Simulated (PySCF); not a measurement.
# C₄H₇FSi: core binding energies at several levels of theory, part 2 of 4

PySCF 2.14.0. Atoms count from 0.

### 4 X-ray photoelectron lines: PBE0, X2C

Job settings and geometry (Å):

```
{"job": {"kind": "xps", "xc": "PBE0"}, "charge": 0, "multiplicity": 1}
F      2.699029    -0.160189    -1.281244
C      1.811456     0.711286    -0.799203
C      0.651605     0.327603    -0.278149
C      0.090486    -1.079849    -0.122975
C     -1.289005    -0.774640     0.539071
Si    -0.874535     1.083377     0.497480
H      2.158346     1.745828    -0.886723
H     -0.006251    -1.596121    -1.093204
H      0.734196    -1.716913     0.507007
H     -2.150525    -1.081169    -0.071512
H     -1.409212    -1.214741     1.539392
H     -0.692578     1.776091     1.811996
H     -1.721043     1.961738    -0.369829
```

Level: delta-SCF UKS PBE0, pcX-2 on the ionised atom, pcseg-1 elsewhere, spin-free X2C.

What it wrote:

```text
ground state, core basis on atom 0 (F), 154 functions
  cycle   1  E = -546.15752266  |g| = 5.21e-01
  cycle   2  E = -546.10221248  |g| = 7.44e-01
  cycle   3  E = -546.21065629  |g| = 7.45e-02
  cycle   4  E = -546.21165955  |g| = 4.55e-02
  cycle   5  E = -546.21212915  |g| = 9.78e-03
  cycle   6  E = -546.21214494  |g| = 3.85e-03
  cycle   7  E = -546.21214929  |g| = 3.21e-04
  E(ground) = -546.21196942 Eh
hole in F 1s of atom 0
  cycle   1  E = -519.87157016  |g| = 2.60e+00
  cycle   2  E = -519.64376928  |g| = 2.19e+00
  cycle   3  E = -520.56643475  |g| = 6.56e-01
  cycle   4  E = -520.66625002  |g| = 4.85e-01
  cycle   5  E = -520.78625510  |g| = 2.80e-02
  cycle   6  E = -520.78650147  |g| = 1.80e-02
  cycle   7  E = -520.78667330  |g| = 3.27e-03
  cycle   8  E = -520.78667836  |g| = 9.38e-04
  cycle   9  E = -520.78667910  |g| = 3.72e-04
  E(ion) = -520.78647186 Eh   <S^2> = 0.7556   hole on atom = 1.000   binding energy = 691.863 eV
ground state, core basis on atom 1 (C), 154 functions
  cycle   1  E = -546.16494446  |g| = 9.25e-02
  cycle   2  E = -546.16388297  |g| = 1.09e-01
  cycle   3  E = -546.16574876  |g| = 1.63e-02
  cycle   4  E = -546.16578837  |g| = 5.21e-03
  cycle   5  E = -546.16579344  |g| = 5.53e-04
  cycle   6  E = -546.16579452  |g| = 1.54e-04
  E(ground) = -546.16547852 Eh
hole in C 1s of atom 1
  cycle   1  E = -534.86263888  |g| = 1.51e+00
  cycle   2  E = -532.60857434  |g| = 2.48e+00
  cycle   3  E = -535.20729035  |g| = 6.74e-01
  cycle   4  E = -535.37258400  |g| = 4.11e-01
  cycle   5  E = -535.43126653  |g| = 1.04e-01
  cycle   6  E = -535.43589843  |g| = 4.11e-02
  cycle   7  E = -535.43669344  |g| = 8.44e-03
  cycle   8  E = -535.43676421  |g| = 3.28e-03
  cycle   9  E = -535.43678490  |g| = 2.05e-03
  cycle  10  E = -535.43679869  |g| = 9.70e-04
  cycle  11  E = -535.43680053  |g| = 6.14e-04
  cycle  12  E = -535.43680094  |g| = 1.54e-04
  E(ion) = -535.43649257 Eh   <S^2> = 0.7840   hole on atom = 1.000   binding energy = 291.951 eV
ground state, core basis on atom 2 (C), 154 functions
  cycle   1  E = -546.16397581  |g| = 6.17e-02
  cycle   2  E = -546.16370316  |g| = 4.09e-02
  cycle   3  E = -546.16382349  |g| = 3.43e-02
  cycle   4  E = -546.16411833  |g| = 4.04e-03
  cycle   5  E = -546.16412062  |g| = 3.13e-04
  E(ground) = -546.16392168 Eh
hole in C 1s of atom 2
  cycle   1  E = -534.94657534  |g| = 1.53e+00
  cycle   2  E = -534.21337948  |g| = 1.89e+00
  cycle   3  E = -535.45168034  |g| = 4.32e-01
  cycle   4  E = -535.50642242  |g| = 2.37e-01
  cycle   5  E = -535.52623194  |g| = 4.85e-02
  cycle   6  E = -535.52704920  |g| = 1.66e-02
  cycle   7  E = -535.52720752  |g| = 4.90e-03
  cycle   8  E = -535.52725278  |g| = 3.20e-03
  cycle   9  E = -535.52727545  |g| = 1.72e-03
  cycle  10  E = -535.52728691  |g| = 6.04e-04
  cycle  11  E = -535.52728718  |g| = 2.84e-04
  E(ion) = -535.52710653 Eh   <S^2> = 0.7828   hole on atom = 1.000   binding energy = 289.442 eV
ground state, core basis on atom 3 (C), 154 functions
  cycle   1  E = -546.16208736  |g| = 6.11e-02
  cycle   2  E = -546.16203641  |g| = 2.67e-02
  cycle   3  E = -546.16210039  |g| = 2.12e-02
  cycle   4  E = -546.16220498  |g| = 4.52e-03
  cycle   5  E = -546.16221109  |g| = 4.04e-04
  E(ground) = -546.16199755 Eh
hole in C 1s of atom 3
  cycle   1  E = -534.92605481  |g| = 1.52e+00
  cycle   2  E = -534.36488860  |g| = 1.75e+00
  cycle   3  E = -535.44020995  |g| = 3.32e-01
  cycle   4  E = -535.46965117  |g| = 2.02e-01
  cycle   5  E = -535.48975929  |g| = 3.68e-02
  cycle   6  E = -535.49034195  |g| = 1.13e-02
  cycle   7  E = -535.49040220  |g| = 3.54e-03
  cycle   8  E = -535.49041014  |g| = 1.75e-03
  cycle   9  E = -535.49041286  |g| = 6.74e-04
  cycle  10  E = -535.49041429  |g| = 1.65e-04
  E(ion) = -535.49021204 Eh   <S^2> = 0.7647   hole on atom = 1.000   binding energy = 290.394 eV
ground state, core basis on atom 4 (C), 154 functions
  cycle   1  E = -546.16204876  |g| = 5.88e-02
  cycle   2  E = -546.16202729  |g| = 1.82e-02
  cycle   3  E = -546.16201747  |g| = 1.92e-02
  cycle   4  E = -546.16210388  |g| = 3.22e-03
  cycle   5  E = -546.16210705  |g| = 2.95e-04
  E(ground) = -546.16187687 Eh
hole in C 1s of atom 4
  cycle   1  E = -534.94640720  |g| = 1.52e+00
  cycle   2  E = -534.48955702  |g| = 1.68e+00
  cycle   3  E = -535.48706501  |g| = 2.67e-01
  cycle   4  E = -535.51248156  |g| = 1.06e-01
  cycle   5  E = -535.51762872  |g| = 3.87e-02
  cycle   6  E = -535.51834568  |g| = 8.88e-03
  cycle   7  E = -535.51838929  |g| = 2.69e-03
  cycle   8  E = -535.51839414  |g| = 1.60e-03
  cycle   9  E = -535.51839674  |g| = 6.90e-04
  cycle  10  E = -535.51839684  |g| = 1.21e-04
  E(ion) = -535.51814314 Eh   <S^2> = 0.7643   hole on atom = 1.000   binding energy = 289.631 eV
ground state, core basis on atom 5 (Si), 165 functions
  cycle   1  E = -546.22813695  |g| = 2.09e-01
  cycle   2  E = -546.22815856  |g| = 3.17e-02
  cycle   3  E = -546.22808517  |g| = 3.19e-02
  cycle   4  E = -546.22830518  |g| = 8.49e-03
  cycle   5  E = -546.22831917  |g| = 1.76e-03
  cycle   6  E = -546.22832078  |g| = 1.72e-04
  E(ground) = -546.22801370 Eh
hole in Si 1s of atom 5
  cycle   1  E = -477.37133569  |g| = 4.39e+00
  cycle   2  E = -477.70052598  |g| = 1.94e+00
  cycle   3  E = -478.19151718  |g| = 6.88e-01
  cycle   4  E = -478.40569103  |g| = 3.05e-01
  cycle   5  E = -478.44781684  |g| = 1.15e-01
  cycle   6  E = -478.45394769  |g| = 2.34e-02
  cycle   7  E = -478.45422755  |g| = 6.80e-03
  cycle   8  E = -478.45425372  |g| = 9.64e-04
  cycle   9  E = -478.45425457  |g| = 5.71e-04
  cycle  10  E = -478.45425487  |g| = 1.71e-04
  E(ion) = -478.45393361 Eh   <S^2> = 0.7520   hole on atom = 1.000   binding energy = 1844.227 eV
hole in Si 2p of atom 5
  cycle   1  E = -541.98199889  |g| = 1.23e+00
  cycle   2  E = -541.94916387  |g| = 9.97e-01
  cycle   3  E = -542.27356209  |g| = 2.73e-01
  cycle   4  E = -542.30994467  |g| = 1.03e-01
  cycle   5  E = -542.31394327  |g| = 4.47e-02
  cycle   6  E = -542.31494947  |g| = 9.57e-03
  cycle   7  E = -542.31500125  |g| = 1.05e-03
  cycle   8  E = -542.31500332  |g| = 6.27e-04
  cycle   9  E = -542.31500352  |g| = 3.57e-04
  E(ion) = -542.31468696 Eh   <S^2> = 0.7537   hole on atom = 1.002   binding energy = 106.487 eV
  2p3/2 = 106.268 eV   2p1/2 = 106.884 eV
```

Run time: 60 s. Hardware: 1 thread of Arm Neoverse V1, shared host; peak memory 0.63 GiB.

The holes in one table. −ε is the ground-state orbital energy:

```csv
hole,stands for,environment,ΔSCF (eV; 2p as the shell's mean),−ε (eV),⟨S²⟩
F1s on F0,F0,vinylic fluorine,691.86,675.0,0.756
C1s on C1,C1,alkene CH bonded to F,291.95,280.6,0.784
C1s on C2,C2,fully substituted alkene carbon,289.44,278.3,0.783
C1s on C3,C3,allylic sp3 CH2,290.39,278.8,0.765
C1s on C4,C4,sp3 CH2 bonded to Si,289.63,278.2,0.764
Si1s on Si5,Si5,"silicon bonded to 2 C, 2 H, in a 4-membered ring",1844.23,1806.7,0.752
Si2p on Si5,Si5,"silicon bonded to 2 C, 2 H, in a 4-membered ring",106.47,99.5,0.754
```

With the spin-orbit splitting: Si5 2p3/2 106.27, 2p1/2 106.88 eV. The table gives each 2p level as the mean over the whole 2p shell (two parts 2p3/2, one part 2p1/2), which differs a little from the single hole in the log.

### 5 X-ray photoelectron lines: PBE, X2C

Same as in step 4 but for these lines:

```diff
@@ -1,2 +1,2 @@
-{"job": {"kind": "xps", "xc": "PBE0"}, "charge": 0, "multiplicity": 1}
+{"job": {"kind": "xps", "xc": "PBE"}, "charge": 0, "multiplicity": 1}
 F      2.699029    -0.160189    -1.281244
```

Method: delta-SCF UKS PBE, pcX-2 on the ionised atom, pcseg-1 elsewhere, spin-free X2C.

What it wrote:

```text
ground state, core basis on atom 0 (F), 154 functions
  cycle   1  E = -546.08001415  |g| = 6.29e-01
  cycle   2  E = -545.82294971  |g| = 1.19e+00
  cycle   3  E = -546.15783974  |g| = 2.12e-01
  cycle   4  E = -546.16842979  |g| = 9.48e-02
  cycle   5  E = -546.17044416  |g| = 2.23e-02
  cycle   6  E = -546.17052037  |g| = 9.77e-03
  cycle   7  E = -546.17054605  |g| = 9.13e-04
  cycle   8  E = -546.17054569  |g| = 5.64e-04
  cycle   9  E = -546.17054768  |g| = 5.97e-05
  E(ground) = -546.17027633 Eh
hole in F 1s of atom 0
  cycle   1  E = -519.83451318  |g| = 2.62e+00
  cycle   2  E = -517.43386852  |g| = 2.91e+00
  cycle   3  E = -519.48140292  |g| = 1.37e+00
  cycle   4  E = -520.60898535  |g| = 5.53e-01
  cycle   5  E = -520.72061847  |g| = 2.50e-01
  cycle   6  E = -520.74585114  |g| = 1.27e-01
  cycle   7  E = -520.75384866  |g| = 2.39e-02
  cycle   8  E = -520.75415647  |g| = 6.47e-03
  cycle   9  E = -520.75417823  |g| = 7.17e-04
  cycle  10  E = -520.75417908  |g| = 3.41e-04
  E(ion) = -520.75388089 Eh   <S^2> = 0.7545   hole on atom = 1.000   binding energy = 691.615 eV
ground state, core basis on atom 1 (C), 154 functions
  cycle   1  E = -546.12375439  |g| = 1.02e-01
  cycle   2  E = -546.12101628  |g| = 1.47e-01
  cycle   3  E = -546.12444659  |g| = 3.19e-02
  cycle   4  E = -546.12457298  |g| = 1.34e-02
  cycle   5  E = -546.12462046  |g| = 1.55e-03
  cycle   6  E = -546.12462075  |g| = 5.10e-04
  cycle   7  E = -546.12462124  |g| = 7.66e-05
  E(ground) = -546.12416953 Eh
hole in C 1s of atom 1
  cycle   1  E = -534.84024688  |g| = 1.52e+00
  cycle   2  E = -529.95237981  |g| = 3.12e+00
  cycle   3  E = -534.51565445  |g| = 1.37e+00
  cycle   4  E = -535.25831092  |g| = 6.35e-01
  cycle   5  E = -535.35704023  |g| = 3.43e-01
  cycle   6  E = -535.40115933  |g| = 1.60e-01
  cycle   7  E = -535.41296451  |g| = 3.84e-02
  cycle   8  E = -535.41367036  |g| = 1.17e-02
  cycle   9  E = -535.41373774  |g| = 3.27e-03
  cycle  10  E = -535.41374456  |g| = 1.10e-03
  cycle  11  E = -535.41374551  |g| = 3.69e-04
  E(ion) = -535.41330894 Eh   <S^2> = 0.7714   hole on atom = 1.000   binding energy = 291.457 eV
ground state, core basis on atom 2 (C), 154 functions
  cycle   1  E = -546.12242867  |g| = 7.66e-02
  cycle   2  E = -546.12139220  |g| = 6.97e-02
  cycle   3  E = -546.12136600  |g| = 6.83e-02
  cycle   4  E = -546.12257351  |g| = 1.78e-02
  cycle   5  E = -546.12263245  |g| = 1.22e-03
  cycle   6  E = -546.12263189  |g| = 5.06e-04
  cycle   7  E = -546.12263284  |g| = 8.27e-05
  E(ground) = -546.12233369 Eh
hole in C 1s of atom 2
  cycle   1  E = -534.91912833  |g| = 1.54e+00
  cycle   2  E = -533.35582269  |g| = 2.39e+00
  cycle   3  E = -535.33430774  |g| = 6.43e-01
  cycle   4  E = -535.40764169  |g| = 4.98e-01
  cycle   5  E = -535.49471802  |g| = 1.13e-01
  cycle   6  E = -535.49872582  |g| = 5.10e-02
  cycle   7  E = -535.49998892  |g| = 1.12e-02
  cycle   8  E = -535.50005159  |g| = 4.89e-03
  cycle   9  E = -535.50006501  |g| = 1.10e-03
  cycle  10  E = -535.50006718  |g| = 6.06e-04
  cycle  11  E = -535.50006726  |g| = 3.44e-04
  E(ion) = -535.49981047 Eh   <S^2> = 0.7711   hole on atom = 1.000   binding energy = 289.054 eV
ground state, core basis on atom 3 (C), 154 functions
  cycle   1  E = -546.12075155  |g| = 7.54e-02
  cycle   2  E = -546.12049082  |g| = 4.11e-02
  cycle   3  E = -546.12045767  |g| = 4.20e-02
  cycle   4  E = -546.12084759  |g| = 1.42e-02
  cycle   5  E = -546.12089832  |g| = 1.03e-03
  cycle   6  E = -546.12089952  |g| = 3.32e-04
  E(ground) = -546.12059647 Eh
hole in C 1s of atom 3
  cycle   1  E = -534.89742322  |g| = 1.53e+00
  cycle   2  E = -533.57372594  |g| = 2.23e+00
  cycle   3  E = -535.32840530  |g| = 5.20e-01
  cycle   4  E = -535.33263573  |g| = 4.94e-01
  cycle   5  E = -535.45955387  |g| = 8.67e-02
  cycle   6  E = -535.46180158  |g| = 4.90e-02
  cycle   7  E = -535.46277521  |g| = 8.60e-03
  cycle   8  E = -535.46279853  |g| = 3.68e-03
  cycle   9  E = -535.46280640  |g| = 5.52e-04
  cycle  10  E = -535.46280597  |g| = 1.85e-04
  E(ion) = -535.46252313 Eh   <S^2> = 0.7617   hole on atom = 1.000   binding energy = 290.021 eV
ground state, core basis on atom 4 (C), 154 functions
  cycle   1  E = -546.12081237  |g| = 7.28e-02
  cycle   2  E = -546.12069348  |g| = 2.78e-02
  cycle   3  E = -546.12048919  |g| = 4.00e-02
  cycle   4  E = -546.12085639  |g| = 9.30e-03
  cycle   5  E = -546.12087949  |g| = 1.02e-03
  cycle   6  E = -546.12087949  |g| = 3.26e-04
  E(ground) = -546.12055134 Eh
hole in C 1s of atom 4
  cycle   1  E = -534.91721937  |g| = 1.53e+00
  cycle   2  E = -533.76167289  |g| = 2.13e+00
  cycle   3  E = -535.41172465  |g| = 4.04e-01
  cycle   4  E = -535.42457301  |g| = 3.40e-01
  cycle   5  E = -535.48437065  |g| = 1.07e-01
  cycle   6  E = -535.48956239  |g| = 3.23e-02
  cycle   7  E = -535.49010724  |g| = 7.04e-03
  cycle   8  E = -535.49012144  |g| = 4.39e-03
  cycle   9  E = -535.49013091  |g| = 5.92e-04
  cycle  10  E = -535.49013115  |g| = 2.69e-04
  E(ion) = -535.48977964 Eh   <S^2> = 0.7615   hole on atom = 1.000   binding energy = 289.278 eV
ground state, core basis on atom 5 (Si), 165 functions
  cycle   1  E = -546.18789158  |g| = 2.67e-01
  cycle   2  E = -546.18767617  |g| = 5.36e-02
  cycle   3  E = -546.18625032  |g| = 8.61e-02
  cycle   4  E = -546.18794530  |g| = 2.98e-02
  cycle   5  E = -546.18815133  |g| = 5.61e-03
  cycle   6  E = -546.18816006  |g| = 8.15e-04
  cycle   7  E = -546.18815954  |g| = 1.67e-04
  E(ground) = -546.18772550 Eh
hole in Si 1s of atom 5
  cycle   1  E = -477.36562582  |g| = 4.42e+00
  cycle   2  E = -476.75629831  |g| = 2.56e+00
  cycle   3  E = -477.16299610  |g| = 1.47e+00
  cycle   4  E = -478.26539554  |g| = 6.16e-01
  cycle   5  E = -478.34840741  |g| = 4.53e-01
  cycle   6  E = -478.45116590  |g| = 1.04e-01
  cycle   7  E = -478.45677686  |g| = 3.14e-02
  cycle   8  E = -478.45731941  |g| = 6.67e-03
  cycle   9  E = -478.45733531  |g| = 3.26e-03
  cycle  10  E = -478.45734044  |g| = 7.50e-04
  cycle  11  E = -478.45734110  |g| = 3.22e-04
  E(ion) = -478.45689291 Eh   <S^2> = 0.7515   hole on atom = 1.000   binding energy = 1843.050 eV
hole in Si 2p of atom 5
  cycle   1  E = -541.95206676  |g| = 1.24e+00
  cycle   2  E = -541.39593442  |g| = 1.45e+00
  cycle   3  E = -542.10466079  |g| = 5.69e-01
  cycle   4  E = -542.26020202  |g| = 2.36e-01
  cycle   5  E = -542.27569530  |g| = 1.48e-01
  cycle   6  E = -542.28714791  |g| = 3.61e-02
  cycle   7  E = -542.28788011  |g| = 4.75e-03
  cycle   8  E = -542.28788584  |g| = 3.13e-03
  cycle   9  E = -542.28789127  |g| = 7.18e-04
  cycle  10  E = -542.28789113  |g| = 2.88e-04
  E(ion) = -542.28744710 Eh   <S^2> = 0.7522   hole on atom = 1.002   binding energy = 106.132 eV
  2p3/2 = 105.906 eV   2p1/2 = 106.530 eV
```

Wall time 32 s (1 thread of Arm Neoverse V1, shared host); peak memory 0.69 GiB.

The holes in one table. −ε is the ground-state orbital energy:

```csv
hole,stands for,environment,ΔSCF (eV; 2p as the shell's mean),−ε (eV),⟨S²⟩
F1s on F0,F0,vinylic fluorine,691.62,661.0,0.755
C1s on C1,C1,alkene CH bonded to F,291.46,271.2,0.771
C1s on C2,C2,fully substituted alkene carbon,289.05,269.0,0.771
C1s on C3,C3,allylic sp3 CH2,290.02,269.5,0.762
C1s on C4,C4,sp3 CH2 bonded to Si,289.28,269.0,0.762
Si1s on Si5,Si5,"silicon bonded to 2 C, 2 H, in a 4-membered ring",1843.05,1783.4,0.752
Si2p on Si5,Si5,"silicon bonded to 2 C, 2 H, in a 4-membered ring",106.11,94.0,0.752
```

With the spin-orbit splitting: Si5 2p3/2 105.91, 2p1/2 106.53 eV. The table gives each 2p level as the mean over the whole 2p shell (two parts 2p3/2, one part 2p1/2), which differs a little from the single hole in the log.

[end of part 2 of 4]
